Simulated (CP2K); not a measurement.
**SnI4 (stannic iodide): AM1**

Aim: the vertical electron affinity of SnI4 (stannic iodide) at AM1, from 2 runs. 

Program for the calculation: CP2K 2026.2.

3 further runs of the same task are left out: 2 that didn't finish, 1 set aside as unsound or not needed.

## (1) The system as given

SnI4 has 5 atoms, charge 0, and is taken as a singlet. As SMILES, `[I][Sn]([I])([I])[I]`. The shape comes from GFN2-xTB, which is rough for such elements, and wasn't checked as a minimum.

Bond lengths: I1–Sn2 2.742 Å, Sn2–I3 2.741 Å, Sn2–I4 2.741 Å, Sn2–I5 2.741 Å. Angles: I1–Sn2–I3 109.5°, I1–Sn2–I4 109.5°, I1–Sn2–I5 109.5°, I3–Sn2–I4 109.5°, I3–Sn2–I5 109.5°, I4–Sn2–I5 109.5°.

## (2) Energy and gradient at AM1

calc.inp reads:

```
&FORCE_EVAL
  METHOD Quickstep
  &DFT
    CHARGE 0
    MULTIPLICITY 1
    &QS
      METHOD AM1
      EPS_DEFAULT 1.0E-10
      &SE
        &COULOMB
          CUTOFF [angstrom] 50
          RC_RANGE [angstrom] 0
        &END
        &EXCHANGE
          CUTOFF [angstrom] 50
          RC_RANGE [angstrom] 0
        &END
      &END
    &END
    ! no periodic images
    &POISSON
      PERIODIC NONE
      POISSON_SOLVER ANALYTIC
    &END
    ! SCF settings
    &SCF
      SCF_GUESS ATOMIC
      EPS_SCF 1.0E-07
      MAX_SCF 30
      &OT ON
        MINIMIZER DIIS
        PRECONDITIONER FULL_SINGLE_INVERSE
      &END
      &OUTER_SCF
        EPS_SCF 1.0E-07
        MAX_SCF 10
      &END
    &END
    ! extra output
    &PRINT
      &MOMENTS
        PERIODIC F
        REFERENCE COM
        MAX_MOMENT 1
      &END
      &MO_CUBES
        NLUMO 1
        NHOMO -1
        WRITE_CUBE F
      &END
      &HIRSHFELD OFF
      &END
    &END
  &END
  &SUBSYS
    ! vacuum box
    &CELL
      ABC [angstrom] 13.9 14 14.3
      PERIODIC NONE
    &END
    &COORD
      I     -1.297500     0.020040     2.415520
      Sn     0.000550    -0.000190    -0.000130
      I      2.327300    -1.431240     0.224050
      I     -1.608470    -1.161210    -1.891690
      I      0.578110     2.572600    -0.747750
    &END
    &TOPOLOGY
      &CENTER_COORDINATES
      &END
    &END
  &END
  &PRINT
    &FORCES ON
    &END
  &END
&END
&GLOBAL
  PROJECT_NAME calc
  RUN_TYPE ENERGY_FORCE
  PRINT_LEVEL MEDIUM
&END
```

The run is started by

```sh
OMP_NUM_THREADS=1 cp2k.psmp -i calc.inp > calc.out 2>&1
```

Standard output:

```text
CP2K| version string:                                       CP2K version 2026.2
[...]
 GLOBAL| Method name                                                        CP2K
[...]
 GLOBAL| Run type                                                   ENERGY_FORCE
[...]
                             - Atoms:                                          5
[...]
                             - Spherical basis functions:                     20
[...]
 Number of electrons:                                                         32
[...]
     1 OT DIIS     0.80E-01    0.0     0.28884732       -51.9429493627 -5.19E+01
[...]
    29 OT DIIS     0.80E-01    0.0     0.00000009       -54.1889899551 -2.24E-12
  *** SCF run converged in    29 steps ***
  Core-core repulsion energy [eV]:                           1467.63330362337206
  Core Hamiltonian energy [eV]:                             -2468.03255593179983
  Two-electron integral energy [eV]:                         -948.31630831885400
  Electronic energy [eV]:                                   -2942.19071009122672
  Total energy [eV]:                                        -1474.55740646785466
  Atomic reference energy [eV]:                              1475.70287071885286
  Heat of formation [kcal/mol]:                                26.41503524273409
[...]
 SE_DIPOLE| Moment [Debye]         -0.00359242       0.00117861       0.00091859
 SE_DIPOLE| Derivative [a.u.]       0.00000000       0.00000000       0.00000000
 *** WARNING in qs_scf_post_se.F:140 :: Printing of MO cube files not ***
 *** implemented for Semi-Empirical method.                           ***
 ENERGY| Total FORCE_EVAL ( QS ) energy [hartree]            -54.188989955121230
 FORCES| Atomic forces [hartree/bohr]
 FORCES|   Atom     x               y               z               |f|
 FORCES|      1  1.39803924E-02 -2.23533408E-04 -2.60062775E-02   2.95267304E-02
 FORCES|      2 -1.54727979E-04 -8.75856007E-06  1.14986163E-04   1.92974811E-04
 FORCES|      3 -2.49045023E-02  1.53131780E-02 -2.39445770E-03   2.93336169E-02
 FORCES|      4  1.72530154E-02  1.24410876E-02  2.02843690E-02   2.93922239E-02
 FORCES|      5 -6.17417756E-03 -2.75219737E-02  8.00138004E-03   2.93189629E-02
 FORCES| Sum    -1.11022302E-16  1.38777878E-16 -2.22044605E-16
 FORCES| Total atomic force                                       2.84410017E-16
[...]
```

Run time: 1 s. Hardware: 1 thread of Arm Neoverse N1, shared host; peak memory 0.14 GiB.

## (3) The doublet anion

calc.inp reads:

```
&FORCE_EVAL
   METHOD Quickstep
   &DFT
      CHARGE -1
      MULTIPLICITY 2
      LSD T
      &QS
         METHOD AM1
         EPS_DEFAULT 1.0E-10
         &SE
            &COULOMB
               CUTOFF [angstrom] 50
               RC_RANGE [angstrom] 0
            &END COULOMB
            &EXCHANGE
               CUTOFF [angstrom] 50
               RC_RANGE [angstrom] 0
            &END EXCHANGE
         &END SE
      &END QS
      &POISSON
         PERIODIC NONE
         POISSON_SOLVER ANALYTIC
      &END POISSON
      &SCF
         SCF_GUESS ATOMIC
         EPS_SCF 1.0E-07
         MAX_SCF 100
         ADDED_MOS 2
         &DIAGONALIZATION
            ALGORITHM STANDARD
         &END DIAGONALIZATION
         &MIXING
            METHOD DIRECT_P_MIXING
            ALPHA 0.4
         &END MIXING
      &END SCF
      &PRINT
         &MOMENTS
            PERIODIC F
            REFERENCE COM
            MAX_MOMENT 1
         &END MOMENTS
         &MO ON
            ENERGIES T
            OCCUPATION_NUMBERS T
            NDIGITS 6
            &EACH
               QS_SCF 0
            &END EACH
            ADD_LAST NUMERIC
         &END MO
         &HIRSHFELD OFF
         &END HIRSHFELD
      &END PRINT
   &END DFT
   &SUBSYS
      &CELL
         ABC 13.9 14 14.3
         PERIODIC NONE
      &END CELL
      &COORD
         I     -1.297500     0.020040     2.415520
         Sn     0.000550    -0.000190    -0.000130
         I      2.327300    -1.431240     0.224050
         I     -1.608470    -1.161210    -1.891690
         I      0.578110     2.572600    -0.747750
      &END COORD
      &TOPOLOGY
         &CENTER_COORDINATES
         &END CENTER_COORDINATES
      &END TOPOLOGY
   &END SUBSYS
   &PRINT
      &FORCES ON
      &END FORCES
   &END PRINT
&END FORCE_EVAL

&GLOBAL
   PROJECT_NAME calc
   RUN_TYPE ENERGY_FORCE
   PRINT_LEVEL MEDIUM
&END GLOBAL
```

The run is started by

```sh
OMP_NUM_THREADS=1 cp2k.psmp -i calc.inp > calc.out 2>&1
```

Standard output:

```text
CP2K| version string:                                       CP2K version 2026.2
[...]
 GLOBAL| Method name                                                        CP2K
[...]
 GLOBAL| Run type                                                   ENERGY_FORCE
[...]
                             - Atoms:                                          5
[...]
                             - Spherical basis functions:                     20
[...]
 Number of electrons:                                                         17
[...]
     1 P_Mix/Diag. 0.40E+00    0.0     0.47499998       -52.5763393257 -5.26E+01
[...]
    47 DIIS/Diag.  0.60E-07    0.0     0.00000010       -54.3536743102 -1.21E-13
  *** SCF run converged in    47 steps ***
  Core-core repulsion energy [eV]:                           1467.63330362337206
  Core Hamiltonian energy [eV]:                             -2547.94837109512400
  Two-electron integral energy [eV]:                         -797.44725639682713
  Electronic energy [eV]:                                   -2946.67199929353774
  Total energy [eV]:                                        -1479.03869567016545
  Atomic reference energy [eV]:                              1475.70287071885286
  Heat of formation [kcal/mol]:                               -76.92595694341436
[...]
 SE_DIPOLE| Moment [Debye]         -0.00419042       0.00037942       0.00233366
 SE_DIPOLE| Derivative [a.u.]       0.00000000       0.00000000       0.00000000
 ENERGY| Total FORCE_EVAL ( QS ) energy [hartree]            -54.353674310239441
 FORCES| Atomic forces [hartree/bohr]
 FORCES|   Atom     x               y               z               |f|
 FORCES|      1  8.26550451E-03 -1.31103868E-04 -1.53743218E-02   1.74558163E-02
 FORCES|      2 -1.49063280E-04 -1.47972336E-05  1.18841122E-04   1.91212008E-04
 FORCES|      3 -1.46580298E-02  9.01500943E-03 -1.41209765E-03   1.72662171E-02
 FORCES|      4  1.01754428E-02  7.33696547E-03  1.19582893E-02   1.73312256E-02
 FORCES|      5 -3.63385420E-03 -1.62060738E-02  4.70928895E-03   1.72632305E-02
 FORCES| Sum     1.38777878E-16  4.12864187E-16  8.32667268E-17
 FORCES| Total atomic force                                       4.43451784E-16
[...]
```

Run time: 0.52 s. Hardware: 1 thread of Arm Neoverse N1, shared host; peak memory 0.14 GiB.

## (4) What came out

At AM1:

```
                                                quantity           value
                              singlet SnI4: total energy    -54.18899 Eh
                             singlet SnI4: dipole moment          0.00 D
 singlet SnI4: heat of formation at this unrelaxed shape   26.4 kcal/mol
                  singlet SnI4: largest force on an atom      1.518 eV/Å
                             doublet anion: total energy    -54.35367 Eh
       doublet anion: HOMO energy (highest over α and β)        -4.97 eV
        doublet anion: LUMO energy (lowest over α and β)         1.46 eV
doublet anion: heat of formation at this unrelaxed shape  -76.9 kcal/mol
                 doublet anion: largest force on an atom      0.898 eV/Å
       vertical electron affinity (to the doublet anion)        4.481 eV
```

**Reading.** At fixed nuclei the extra electron is bound by 4.48 eV (103 kcal/mol). The largest force (singlet SnI4) is 1.52 eV/Å: the shape isn't a stationary point for this species at this level. A minimal valence basis can't be trusted even for the sign of an electron affinity.
